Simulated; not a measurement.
A first try at an active-space calculation of FK, using the DFT code, driven from Python.

Notebook, run cell by cell (the value of a cell's last expression is shown):

```python
import dft as az
from ase import Atoms

atoms = Atoms(["K", "F"], positions=[
    [0.0, 0.0, 0.0],
    [0.0, 0.0, 2.56],
])
molecule = az.Crystal.molecule_from_ase(atoms)

base = (
    molecule.calculation()
    .basis(gaussian="def2-SVP")
    .correlation(active_electrons=2, active_orbitals=2)  # correlation on top of the mean field
)
for method in [None, "sc_nevpt2", "fic_mrcisd_q"]:
    r = (base if method is None else base.correlation(method)).run(threads=1).report
    space = r["configurations"]
    state = space["states"][0]
    print(method or "casscf", f"total {r['energy'] / 27.211386246:.6f} Ha, active-space state {state['energy']['hartree']:.6f} Ha, mean field {r['reference_energy_ev'] / 27.211386246:.6f} Ha")
    print("  determinants", state["n_determinants"], " natural occupations", [round(n, 3) for n in space["natural_occupations"]])
```

    Traceback (most recent call last):
      File "<cell 1>", line 19, in <module>
        print(method or "casscf", f"total {r['energy'] / 27.211386246:.6f} Ha, active-space state {state['energy']['hartree']:.6f} Ha, mean field {r['reference_energy_ev'] / 27.211386246:.6f} Ha")
                                           ~^^^^^^^^^^
    KeyError: 'energy'

Why does it end like this?

The fault: the report has no such key (the free energy stands under free_energy_ev). The change:

```diff
--- before
+++ after
@@
     state = space["states"][0]
-    print(method or "casscf", f"total {r['energy'] / 27.211386246:.6f} Ha, active-space state {state['energy']['hartree']:.6f} Ha, mean field {r['reference_energy_ev'] / 27.211386246:.6f} Ha")
+    print(method or "casscf", f"total {r['free_energy_ev'] / 27.211386246:.6f} Ha, active-space state {state['energy']['hartree']:.6f} Ha, mean field {r['reference_energy_ev'] / 27.211386246:.6f} Ha")
     print("  determinants", state["n_determinants"], " natural occupations", [round(n, 3) for n in space["natural_occupations"]])
```

The cells in order, each with its output:

```python
import dft as az
from ase import Atoms

atoms = Atoms(["K", "F"], positions=[
    [0.0, 0.0, 0.0],
    [0.0, 0.0, 2.56],
])
molecule = az.Crystal.molecule_from_ase(atoms)

base = (
    molecule.calculation()
    .basis(gaussian="def2-SVP")
    .correlation(active_electrons=2, active_orbitals=2)  # correlation on top of the mean field
)
for method in [None, "sc_nevpt2", "fic_mrcisd_q"]:
    r = (base if method is None else base.correlation(method)).run(threads=1).report
    space = r["configurations"]
    state = space["states"][0]
    print(method or "casscf", f"total {r['free_energy_ev'] / 27.211386246:.6f} Ha, active-space state {state['energy']['hartree']:.6f} Ha, mean field {r['reference_energy_ev'] / 27.211386246:.6f} Ha")
    print("  determinants", state["n_determinants"], " natural occupations", [round(n, 3) for n in space["natural_occupations"]])
```

    casscf total -698.460891 Ha, active-space state -698.460891 Ha, mean field -698.446066 Ha
      determinants 4  natural occupations [1.989, 0.011]
    sc_nevpt2 total -698.690254 Ha, active-space state -698.460868 Ha, mean field -698.446066 Ha
      determinants 4  natural occupations [1.989, 0.011]
    fic_mrcisd_q total -698.697476 Ha, active-space state -698.460868 Ha, mean field -698.446066 Ha
      determinants 4  natural occupations [1.989, 0.011]

Notes:
- Total energies depend on the basis set; only differences at equal settings carry meaning.
- The geometry is a force-field or estimated start, not a minimum of this method, and the basis set is short of its limit. The active space starts as a window about the frontier orbitals and is then optimised, not chosen by chemistry.
- Hardware and time: 6.5 s on 1 thread of Intel(R) Xeon(R) Platinum 8375C CPU @ 2.90GHz (Ice Lake), on a shared host, peak memory 0.17 GiB.

(Lines on the test bed's own set-up are left out of the output.)
